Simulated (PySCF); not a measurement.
# CH₉GeNOSi: core binding energies at several levels of theory, part 2 of 3

PySCF 2.14.0. Atoms count from 0. The steps go on from the part before.

**5. X-ray photoelectron lines: PBE0, X2C**

The job: settings as JSON, then the geometry in Å.

```
{"job": {"kind": "xps", "xc": "PBE0"}, "charge": 0, "multiplicity": 1}
C     -2.237084    -0.645626     0.279788
N     -1.594336     0.488027     0.896643
Si    -0.058824     1.116021     0.458159
O      1.232385     0.165187     0.898225
Ge     2.665170    -0.521057     0.109596
H     -3.331478    -0.513626     0.225790
H     -1.881220    -0.755694    -0.757248
H     -2.041128    -1.606752     0.792522
H     -1.948830     0.714975     1.819102
H      0.063576     2.429085     1.152788
H     -0.027259     1.249477    -1.033123
H      2.391434    -0.645678    -1.403151
H      3.861812     0.412602     0.366993
H      2.897903    -1.900400     0.745242
```

With the program's defaults for keys left out, this is: delta-SCF UKS PBE0, pcX-2 on the ionised atom, pcseg-1 elsewhere, spin-free X2C.

The log of the run:

```text
ground state, core basis on atom 0 (C), 163 functions
  cycle   1  E = -2556.96023144  |g| = 7.45e-01
  cycle   2  E = -2556.67535038  |g| = 1.39e+00
  cycle   3  E = -2557.06834325  |g| = 1.12e-01
  cycle   4  E = -2557.07021248  |g| = 6.89e-02
  cycle   5  E = -2557.07123986  |g| = 1.09e-02
  cycle   6  E = -2557.07126872  |g| = 2.75e-03
  cycle   7  E = -2557.07127053  |g| = 5.37e-04
  cycle   8  E = -2557.07126922  |g| = 1.13e-04
  E(ground) = -2557.07408328 Eh
hole in C 1s of atom 0
  cycle   1  E = -2545.82815832  |g| = 1.51e+00
  cycle   2  E = -2545.45866125  |g| = 1.60e+00
  cycle   3  E = -2546.34733656  |g| = 2.52e-01
  cycle   4  E = -2546.37180493  |g| = 6.03e-02
  cycle   5  E = -2546.37278510  |g| = 3.93e-02
  cycle   6  E = -2546.37337815  |g| = 6.38e-03
  cycle   7  E = -2546.37339822  |g| = 3.05e-03
  cycle   8  E = -2546.37340509  |g| = 1.34e-03
  cycle   9  E = -2546.37340511  |g| = 3.84e-04
  E(ion) = -2546.37613374 Eh   <S^2> = 0.7634   hole on atom = 1.000   binding energy = 291.106 eV
ground state, core basis on atom 1 (N), 163 functions
  cycle   1  E = -2557.08527365  |g| = 7.31e-02
  cycle   2  E = -2557.08523362  |g| = 2.35e-02
  cycle   3  E = -2557.08520341  |g| = 2.69e-02
  cycle   4  E = -2557.08534527  |g| = 2.05e-03
  cycle   5  E = -2557.08534398  |g| = 4.59e-04
  E(ground) = -2557.08812377 Eh
hole in N 1s of atom 1
  cycle   1  E = -2541.54143461  |g| = 1.87e+00
  cycle   2  E = -2541.15121243  |g| = 1.92e+00
  cycle   3  E = -2542.21496586  |g| = 2.93e-01
  cycle   4  E = -2542.23707513  |g| = 1.38e-01
  cycle   5  E = -2542.24380102  |g| = 4.25e-02
  cycle   6  E = -2542.24447798  |g| = 4.76e-03
  cycle   7  E = -2542.24449125  |g| = 2.07e-03
  cycle   8  E = -2542.24449457  |g| = 6.63e-04
  cycle   9  E = -2542.24449536  |g| = 1.91e-04
  E(ion) = -2542.24719602 Eh   <S^2> = 0.7605   hole on atom = 1.000   binding energy = 403.842 eV
ground state, core basis on atom 2 (Si), 174 functions
  cycle   1  E = -2557.14917008  |g| = 2.12e-01
  cycle   2  E = -2557.14918957  |g| = 4.89e-02
  cycle   3  E = -2557.14910402  |g| = 4.83e-02
  cycle   4  E = -2557.14956150  |g| = 1.08e-02
  cycle   5  E = -2557.14958315  |g| = 1.90e-03
  cycle   6  E = -2557.14958291  |g| = 3.49e-04
  E(ground) = -2557.15239899 Eh
hole in Si 1s of atom 2
  cycle   1  E = -2488.28351003  |g| = 4.38e+00
  cycle   2  E = -2488.68154586  |g| = 1.91e+00
  cycle   3  E = -2489.16642174  |g| = 6.25e-01
  cycle   4  E = -2489.32045675  |g| = 2.71e-01
  cycle   5  E = -2489.34973473  |g| = 8.07e-02
  cycle   6  E = -2489.35277103  |g| = 1.14e-02
  cycle   7  E = -2489.35279586  |g| = 8.57e-03
  cycle   8  E = -2489.35282557  |g| = 1.60e-03
  cycle   9  E = -2489.35282639  |g| = 4.00e-04
  E(ion) = -2489.35565712 Eh   <S^2> = 0.7517   hole on atom = 1.000   binding energy = 1844.843 eV
hole in Si 2p of atom 2
  cycle   1  E = -2552.89859212  |g| = 1.23e+00
  cycle   2  E = -2552.92427905  |g| = 9.51e-01
  cycle   3  E = -2553.19629421  |g| = 2.36e-01
  cycle   4  E = -2553.21897694  |g| = 9.22e-02
  cycle   5  E = -2553.22226874  |g| = 2.69e-02
  cycle   6  E = -2553.22260767  |g| = 5.96e-03
  cycle   7  E = -2553.22262050  |g| = 2.20e-03
  cycle   8  E = -2553.22262171  |g| = 6.78e-04
  cycle   9  E = -2553.22262349  |g| = 2.05e-04
  E(ion) = -2553.22544986 Eh   <S^2> = 0.7523   hole on atom = 1.002   binding energy = 106.858 eV
  2p3/2 = 106.635 eV   2p1/2 = 107.252 eV
ground state, core basis on atom 3 (O), 163 functions
  cycle   1  E = -2557.10470810  |g| = 9.63e-02
  cycle   2  E = -2557.10412743  |g| = 7.07e-02
  cycle   3  E = -2557.10454993  |g| = 5.37e-02
  cycle   4  E = -2557.10505020  |g| = 2.85e-03
  cycle   5  E = -2557.10505588  |g| = 3.53e-04
  E(ground) = -2557.10789499 Eh
hole in O 1s of atom 3
  cycle   1  E = -2536.55100295  |g| = 2.25e+00
  cycle   2  E = -2536.20371341  |g| = 2.14e+00
  cycle   3  E = -2537.35323084  |g| = 3.52e-01
  cycle   4  E = -2537.37287629  |g| = 2.29e-01
  cycle   5  E = -2537.39642810  |g| = 3.88e-02
  cycle   6  E = -2537.39701914  |g| = 3.65e-03
  cycle   7  E = -2537.39702754  |g| = 1.36e-03
  cycle   8  E = -2537.39702871  |g| = 5.27e-04
  cycle   9  E = -2537.39702943  |g| = 1.70e-04
  E(ion) = -2537.39997423 Eh   <S^2> = 0.7588   hole on atom = 1.000   binding energy = 536.280 eV
```

It took 44 s on 1 thread of Arm Neoverse V2, shared host; peak memory 0.75 GiB.

The holes in one table. −ε is the ground-state orbital energy:

```
       hole  stands for                  environment  ΔSCF (eV; 2p as the shell's mean)  −ε (eV)   ⟨S²⟩
  C1s on C0          C0    methyl carbon bonded to N                             291.11    279.0  0.763
  N1s on N1          N1  nitrogen bonded to C, Si, H                             403.84    391.1  0.761
Si1s on Si2         Si2  silicon bonded to N, O, 2 H                            1844.84   1806.9  0.752
Si2p on Si2         Si2  silicon bonded to N, O, 2 H                             106.84     99.7  0.752
  O1s on O3          O3      oxygen bonded to Ge, Si                             536.28    522.5  0.759
```

With the spin-orbit splitting: Si2 2p3/2 106.63, 2p1/2 107.25 eV. The table gives each 2p level as the mean over the whole 2p shell (two parts 2p3/2, one part 2p1/2), which differs a little from the single hole in the log.

**6. Core holes by ΔSCF: PBE, X2C**

Same as in step 5 but for these lines:

```diff
@@ -1,2 +1,2 @@
-{"job": {"kind": "xps", "xc": "PBE0"}, "charge": 0, "multiplicity": 1}
+{"job": {"kind": "xps", "xc": "PBE"}, "charge": 0, "multiplicity": 1}
 C     -2.237084    -0.645626     0.279788
```

Method: delta-SCF UKS PBE, pcX-2 on the ionised atom, pcseg-1 elsewhere, spin-free X2C.

The log of the run:

```text
ground state, core basis on atom 0 (C), 163 functions
  cycle   1  E = -2556.81998732  |g| = 8.99e-01
  cycle   2  E = -2555.71637039  |g| = 2.38e+00
  cycle   3  E = -2556.96843103  |g| = 2.67e-01
  cycle   4  E = -2556.97839565  |g| = 1.92e-01
  cycle   5  E = -2556.98619292  |g| = 4.57e-02
  cycle   6  E = -2556.98669108  |g| = 1.36e-02
  cycle   7  E = -2556.98673147  |g| = 2.32e-03
  cycle   8  E = -2556.98673144  |g| = 6.23e-04
  cycle   9  E = -2556.98673037  |g| = 1.00e-04
  E(ground) = -2556.99061783 Eh
hole in C 1s of atom 0
  cycle   1  E = -2545.75553082  |g| = 1.52e+00
  cycle   2  E = -2542.82047996  |g| = 2.64e+00
  cycle   3  E = -2545.82620057  |g| = 9.70e-01
  cycle   4  E = -2546.17533316  |g| = 5.65e-01
  cycle   5  E = -2546.29174623  |g| = 1.63e-01
  cycle   6  E = -2546.29656651  |g| = 1.28e-01
  cycle   7  E = -2546.30291388  |g| = 1.34e-02
  cycle   8  E = -2546.30299849  |g| = 3.48e-03
  cycle   9  E = -2546.30301180  |g| = 6.35e-04
  cycle  10  E = -2546.30301090  |g| = 1.86e-04
  E(ion) = -2546.30678064 Eh   <S^2> = 0.7609   hole on atom = 1.000   binding energy = 290.722 eV
ground state, core basis on atom 1 (N), 163 functions
  cycle   1  E = -2557.00004756  |g| = 9.10e-02
  cycle   2  E = -2556.99980627  |g| = 4.01e-02
  cycle   3  E = -2556.99941714  |g| = 5.92e-02
  cycle   4  E = -2557.00013258  |g| = 4.71e-03
  cycle   5  E = -2557.00013905  |g| = 1.53e-03
  cycle   6  E = -2557.00013709  |g| = 3.09e-04
  E(ground) = -2557.00396142 Eh
hole in N 1s of atom 1
  cycle   1  E = -2541.46501217  |g| = 1.89e+00
  cycle   2  E = -2538.66577447  |g| = 2.81e+00
  cycle   3  E = -2541.98578490  |g| = 5.83e-01
  cycle   4  E = -2542.02620128  |g| = 5.98e-01
  cycle   5  E = -2542.15064237  |g| = 2.15e-01
  cycle   6  E = -2542.16987489  |g| = 2.37e-02
  cycle   7  E = -2542.17016324  |g| = 8.11e-03
  cycle   8  E = -2542.17020137  |g| = 1.70e-03
  cycle   9  E = -2542.17020262  |g| = 6.80e-04
  cycle  10  E = -2542.17020222  |g| = 1.71e-04
  E(ion) = -2542.17392402 Eh   <S^2> = 0.7585   hole on atom = 1.000   binding energy = 403.546 eV
ground state, core basis on atom 2 (Si), 174 functions
  cycle   1  E = -2557.06432395  |g| = 2.71e-01
  cycle   2  E = -2557.06401189  |g| = 7.32e-02
  cycle   3  E = -2557.06314624  |g| = 8.99e-02
  cycle   4  E = -2557.06472568  |g| = 2.90e-02
  cycle   5  E = -2557.06488611  |g| = 5.66e-03
  cycle   6  E = -2557.06489165  |g| = 1.64e-03
  cycle   7  E = -2557.06489325  |g| = 1.66e-04
  E(ground) = -2557.06880304 Eh
hole in Si 1s of atom 2
  cycle   1  E = -2488.23277747  |g| = 4.42e+00
  cycle   2  E = -2487.86817608  |g| = 2.49e+00
  cycle   3  E = -2488.67672268  |g| = 1.07e+00
  cycle   4  E = -2489.19593686  |g| = 5.03e-01
  cycle   5  E = -2489.28229202  |g| = 2.48e-01
  cycle   6  E = -2489.31207988  |g| = 5.29e-02
  cycle   7  E = -2489.31232577  |g| = 4.65e-02
  cycle   8  E = -2489.31318864  |g| = 7.82e-03
  cycle   9  E = -2489.31321451  |g| = 1.80e-03
  cycle  10  E = -2489.31321605  |g| = 4.58e-04
  E(ion) = -2489.31714866 Eh   <S^2> = 0.7513   hole on atom = 1.000   binding energy = 1843.616 eV
hole in Si 2p of atom 2
  cycle   1  E = -2552.82333963  |g| = 1.24e+00
  cycle   2  E = -2552.45767162  |g| = 1.36e+00
  cycle   3  E = -2553.05489198  |g| = 4.36e-01
  cycle   4  E = -2553.13505744  |g| = 1.95e-01
  cycle   5  E = -2553.15001147  |g| = 6.19e-02
  cycle   6  E = -2553.15192987  |g| = 1.52e-02
  cycle   7  E = -2553.15202012  |g| = 6.89e-03
  cycle   8  E = -2553.15203531  |g| = 2.23e-03
  cycle   9  E = -2553.15203872  |g| = 5.12e-04
  cycle  10  E = -2553.15203916  |g| = 7.48e-05
  E(ion) = -2553.15596422 Eh   <S^2> = 0.7516   hole on atom = 1.002   binding energy = 106.474 eV
  2p3/2 = 106.244 eV   2p1/2 = 106.868 eV
ground state, core basis on atom 3 (O), 163 functions
  cycle   1  E = -2557.01867948  |g| = 1.22e-01
  cycle   2  E = -2557.01608174  |g| = 1.29e-01
  cycle   3  E = -2557.01759178  |g| = 9.65e-02
  cycle   4  E = -2557.01925821  |g| = 8.47e-03
  cycle   5  E = -2557.01927676  |g| = 1.13e-03
  cycle   6  E = -2557.01927803  |g| = 6.04e-04
  cycle   7  E = -2557.01927854  |g| = 1.37e-04
  E(ground) = -2557.02318855 Eh
hole in O 1s of atom 3
  cycle   1  E = -2536.47272737  |g| = 2.26e+00
  cycle   2  E = -2535.25552736  |g| = 2.63e+00
  cycle   3  E = -2537.11007306  |g| = 6.92e-01
  cycle   4  E = -2537.07040480  |g| = 7.01e-01
  cycle   5  E = -2537.31221264  |g| = 1.36e-01
  cycle   6  E = -2537.32053882  |g| = 2.55e-02
  cycle   7  E = -2537.32087635  |g| = 7.70e-03
  cycle   8  E = -2537.32091089  |g| = 2.07e-03
  cycle   9  E = -2537.32091131  |g| = 5.13e-04
  cycle  10  E = -2537.32091281  |g| = 6.55e-05
  E(ion) = -2537.32496116 Eh   <S^2> = 0.7571   hole on atom = 1.000   binding energy = 536.016 eV
```

It took 20 s on 1 thread of Arm Neoverse V2, shared host; peak memory 0.62 GiB.

Binding energies by hole, beside the orbital energy of the ground state; the difference holds orbital relaxation and, for a density functional, its self-interaction error:

```
       hole  stands for                  environment  ΔSCF (eV; 2p as the shell's mean)  −ε (eV)   ⟨S²⟩
  C1s on C0          C0    methyl carbon bonded to N                             290.72    269.7  0.761
  N1s on N1          N1  nitrogen bonded to C, Si, H                             403.55    380.3  0.759
Si1s on Si2         Si2  silicon bonded to N, O, 2 H                            1843.62   1783.7  0.751
Si2p on Si2         Si2  silicon bonded to N, O, 2 H                             106.45     94.2  0.752
  O1s on O3          O3      oxygen bonded to Ge, Si                             536.02    510.1  0.757
```

With the spin-orbit splitting: Si2 2p3/2 106.24, 2p1/2 106.87 eV. The table gives each 2p level as the mean over the whole 2p shell (two parts 2p3/2, one part 2p1/2), which differs a little from the single hole in the log.

**7. Core-electron binding energies: HF, X2C**

Same as in step 6 but for these lines:

```diff
@@ -1,2 +1,2 @@
-{"job": {"kind": "xps", "xc": "PBE"}, "charge": 0, "multiplicity": 1}
+{"job": {"kind": "xps", "xc": "HF"}, "charge": 0, "multiplicity": 1}
 C     -2.237084    -0.645626     0.279788
```

Level: delta-SCF UKS HF, pcX-2 on the ionised atom, pcseg-1 elsewhere, spin-free X2C.

The log of the run:

```text
ground state, core basis on atom 0 (C), 163 functions
  cycle   1  E = -2554.24473893  |g| = 5.94e-01
  cycle   2  E = -2554.30838448  |g| = 3.86e-01
  cycle   3  E = -2554.33719069  |g| = 6.94e-02
  cycle   4  E = -2554.33862734  |g| = 1.16e-02
  cycle   5  E = -2554.33866835  |g| = 3.05e-03
  cycle   6  E = -2554.33867171  |g| = 9.26e-04
  cycle   7  E = -2554.33867211  |g| = 2.87e-04
  E(ground) = -2554.33867211 Eh
hole in C 1s of atom 0
  cycle   1  E = -2543.08107791  |g| = 1.49e+00
  cycle   2  E = -2543.43967448  |g| = 7.47e-01
  cycle   3  E = -2543.61962288  |g| = 1.05e-01
  cycle   4  E = -2543.62430209  |g| = 2.43e-02
  cycle   5  E = -2543.62488653  |g| = 1.62e-02
  cycle   6  E = -2543.62533580  |g| = 9.17e-03
  cycle   7  E = -2543.62556242  |g| = 2.55e-03
  cycle   8  E = -2543.62557790  |g| = 6.04e-04
  cycle   9  E = -2543.62557848  |g| = 1.96e-04
  E(ion) = -2543.62557848 Eh   <S^2> = 0.7893   hole on atom = 1.000   binding energy = 291.518 eV
ground state, core basis on atom 1 (N), 163 functions
  cycle   1  E = -2554.35492514  |g| = 3.27e-02
  cycle   2  E = -2554.35503404  |g| = 5.62e-03
  cycle   3  E = -2554.35504010  |g| = 2.90e-03
  cycle   4  E = -2554.35504182  |g| = 3.85e-04
  E(ground) = -2554.35504182 Eh
hole in N 1s of atom 1
  cycle   1  E = -2538.81496080  |g| = 1.85e+00
  cycle   2  E = -2539.23232615  |g| = 1.02e+00
  cycle   3  E = -2539.50903542  |g| = 1.11e-01
  cycle   4  E = -2539.51332875  |g| = 2.35e-02
  cycle   5  E = -2539.51377100  |g| = 1.51e-02
  cycle   6  E = -2539.51400259  |g| = 7.09e-03
  cycle   7  E = -2539.51408010  |g| = 2.25e-03
  cycle   8  E = -2539.51408758  |g| = 7.71e-04
  cycle   9  E = -2539.51408837  |g| = 2.60e-04
  E(ion) = -2539.51408837 Eh   <S^2> = 0.7755   hole on atom = 1.000   binding energy = 403.843 eV
ground state, core basis on atom 2 (Si), 174 functions
  cycle   1  E = -2554.42020639  |g| = 7.88e-02
  cycle   2  E = -2554.42059590  |g| = 1.43e-02
  cycle   3  E = -2554.42062622  |g| = 6.63e-03
  cycle   4  E = -2554.42063560  |g| = 1.07e-03
  cycle   5  E = -2554.42063599  |g| = 3.38e-04
  E(ground) = -2554.42063599 Eh
hole in Si 1s of atom 2
  cycle   1  E = -2485.46622450  |g| = 4.32e+00
  cycle   2  E = -2486.39778112  |g| = 1.00e+00
  cycle   3  E = -2486.49850666  |g| = 1.14e-01
  cycle   4  E = -2486.50229312  |g| = 4.26e-02
  cycle   5  E = -2486.50304322  |g| = 8.87e-03
  cycle   6  E = -2486.50309488  |g| = 3.59e-03
  cycle   7  E = -2486.50311083  |g| = 1.70e-03
  cycle   8  E = -2486.50311568  |g| = 9.22e-04
  cycle   9  E = -2486.50311738  |g| = 3.63e-04
  E(ion) = -2486.50311738 Eh   <S^2> = 0.7538   hole on atom = 1.000   binding energy = 1848.130 eV
hole in Si 2p of atom 2
  cycle   1  E = -2550.18373440  |g| = 1.21e+00
  cycle   2  E = -2550.46148089  |g| = 4.04e-01
  cycle   3  E = -2550.49445224  |g| = 4.67e-02
  cycle   4  E = -2550.49525190  |g| = 2.12e-02
  cycle   5  E = -2550.49547849  |g| = 6.79e-03
  cycle   6  E = -2550.49552138  |g| = 3.27e-03
  cycle   7  E = -2550.49553858  |g| = 1.53e-03
  cycle   8  E = -2550.49554242  |g| = 7.37e-04
  cycle   9  E = -2550.49554341  |g| = 2.83e-04
  E(ion) = -2550.49554341 Eh   <S^2> = 0.7563   hole on atom = 1.002   binding energy = 106.807 eV
  2p3/2 = 106.611 eV   2p1/2 = 107.206 eV
ground state, core basis on atom 3 (O), 163 functions
  cycle   1  E = -2554.37688481  |g| = 4.09e-02
  cycle   2  E = -2554.37706765  |g| = 1.33e-02
  cycle   3  E = -2554.37709278  |g| = 7.09e-03
  cycle   4  E = -2554.37710129  |g| = 5.98e-04
  cycle   5  E = -2554.37710151  |g| = 2.05e-04
  E(ground) = -2554.37710151 Eh
hole in O 1s of atom 3
  cycle   1  E = -2533.83053815  |g| = 2.21e+00
  cycle   2  E = -2534.35137293  |g| = 1.21e+00
  cycle   3  E = -2534.66563938  |g| = 1.02e-01
  cycle   4  E = -2534.66860876  |g| = 2.21e-02
  cycle   5  E = -2534.66894481  |g| = 1.30e-02
  cycle   6  E = -2534.66909107  |g| = 4.75e-03
  cycle   7  E = -2534.66911765  |g| = 1.10e-03
  cycle   8  E = -2534.66911913  |g| = 3.60e-04
  E(ion) = -2534.66911913 Eh   <S^2> = 0.7693   hole on atom = 1.000   binding energy = 536.282 eV
```

It took 28 s on 1 thread of Arm Neoverse V2, shared host; peak memory 0.67 GiB.

The holes in one table. −ε is the ground-state orbital energy:

```
       hole  stands for                  environment  ΔSCF (eV; 2p as the shell's mean)  −ε (eV)   ⟨S²⟩
  C1s on C0          C0    methyl carbon bonded to N                             291.52    306.3  0.789
  N1s on N1          N1  nitrogen bonded to C, Si, H                             403.84    422.9  0.776
Si1s on Si2         Si2  silicon bonded to N, O, 2 H                            1848.13   1876.3  0.754
Si2p on Si2         Si2  silicon bonded to N, O, 2 H                             106.81    115.3  0.756
  O1s on O3          O3      oxygen bonded to Ge, Si                             536.28    559.1  0.769
```

With the spin-orbit splitting: Si2 2p3/2 106.61, 2p1/2 107.21 eV. The table gives each 2p level as the mean over the whole 2p shell (two parts 2p3/2, one part 2p1/2), which differs a little from the single hole in the log.

[end of part 2 of 3]
